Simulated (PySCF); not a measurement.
# PBE/aug-cc-pVDZ run of CHBFO+ (SMILES [O+]#CBF)

Aim: the vertical singlet–triplet gap of CHBFO+ at PBE/aug-cc-pVDZ, from 2 runs. Input form: a Python script.

The results are computed with PySCF 2.14.0.

**1. Starting point**

CHBFO+ has 5 atoms, charge +1, and is taken as a singlet. SMILES: `[O+]#CBF`. The coordinates come from a GFN2-xTB relaxation.

Bond lengths: O1–C2 1.103 Å, C2–B3 1.597 Å, B3–F4 1.267 Å, B3–H5 1.177 Å. Angles: O1–C2–B3 170.6°, C2–B3–F4 119.5°, C2–B3–H5 115.9°, F4–B3–H5 124.6°.

**2. A single-point energy at PBE/aug-cc-pVDZ**

File job.py:

```python
from pyscf import gto, dft

molecule = gto.M(
    atom='''
O    0.493970  -1.218080   1.588380
C    0.146750  -0.620160   0.729320
B   -0.132910   0.380610  -0.483230
F   -1.214410   0.281190  -1.136490
H    0.706590   1.176430  -0.697970
''',
    basis='aug-cc-pvdz',
    verbose=3,
    max_memory=1860,
    spin=0,
    charge=1,
)

myscf = dft.RKS(molecule, xc='pbe')
myscf.grids.level = 5
myscf.conv_tol = 1e-10
myscf.kernel()
if not myscf.converged:
    myscf = myscf.newton().run(myscf.mo_coeff, myscf.mo_occ)

e_tot = myscf.e_tot
print('E = %.10f Eh' % e_tot)
```

Run with:

```console
OMP_NUM_THREADS=1 python job.py
```

The log of the run:

```text
converged SCF energy = -238.084461361095
E = -238.0844613611 Eh
```

It took 14 s on 1 thread of Arm Neoverse V1, shared host; peak memory 0.5 GiB.

**3. The triplet**

File input.py:

```python
from pyscf import gto, dft

mol = gto.M(
    atom='''
O      0.933468    -2.301838     3.001603
C      0.277317    -1.171933     1.378215
B     -0.251163     0.719249    -0.913172
F     -2.294902     0.531372    -2.147655
H      1.335262     2.223131    -1.318972
''',
    spin=2,
    charge=1,
    unit='bohr',
    max_memory=1860,
    verbose=4,
    basis='aug-cc-pvdz',
)

ks = dft.UKS(mol)
ks.xc = 'pbe'
ks.grids.level = 5
ks.conv_tol = 1e-10
ks.kernel()
if not ks.converged:
    ks = ks.newton().run(ks.mo_coeff, ks.mo_occ)

e_tot = ks.e_tot
print(f'total energy: {e_tot:.8f} hartree')
```

Run with:

```console
OMP_NUM_THREADS=1 python input.py
```

The log of the run:

```text
PySCF version 2.14.0

[... 57 lines left out ...]
[... the frontier-level lines of each cycle are left out ...]
[... 11 lines left out ...]
[... 11 lines left out ...]
[... 11 lines left out ...]
[... 11 lines left out ...]
[... 11 lines left out ...]
[... 5 lines left out ...]

cycle= 12 E= -237.916460568075  delta_E= -1.04e-09  |g|= 9.45e-06  |ddm|= 5.95e-05


cycle= 13 E= -237.916460568175  delta_E= -1e-10  |g|= 1.92e-06  |ddm|= 1.87e-05


cycle= 14 E= -237.916460568181  delta_E= -5.91e-12  |g|= 9.97e-07  |ddm|= 4.8e-06


Extra cycle  E= -237.916460568178  delta_E= 3.52e-12  |g|= 2.53e-06  |ddm|= 3.61e-06
converged SCF energy = -237.916460568178  <S^2> = 2.0025345  2S+1 = 3.0016892
total energy: -237.91646057 hartree
```

It took 33 s on 1 thread of Arm Neoverse V1, shared host; peak memory 0.51 GiB.

**4. What came out**

Level: PBE/aug-cc-pVDZ.

| quantity | value |
| --- | --- |
| singlet: total energy | -238.08446 Eh |
| singlet: HOMO energy | -15.92 eV |
| singlet: LUMO energy | -11.77 eV |
| singlet: HOMO–LUMO gap | 4.15 eV |
| triplet: total energy | -237.91646 Eh |
| triplet: HOMO energy (highest over α and β) | -11.89 eV |
| triplet: ⟨S²⟩ | 2.003 |
| vertical energy of the triplet above the singlet | 4.572 eV |

What this shows: At this shape the triplet lies 4.57 eV (105 kcal/mol) above the singlet. Mulliken charges (triplet) run from +0.00 on F4 to +0.65 on H5; in a basis this large or diffuse they mean little.
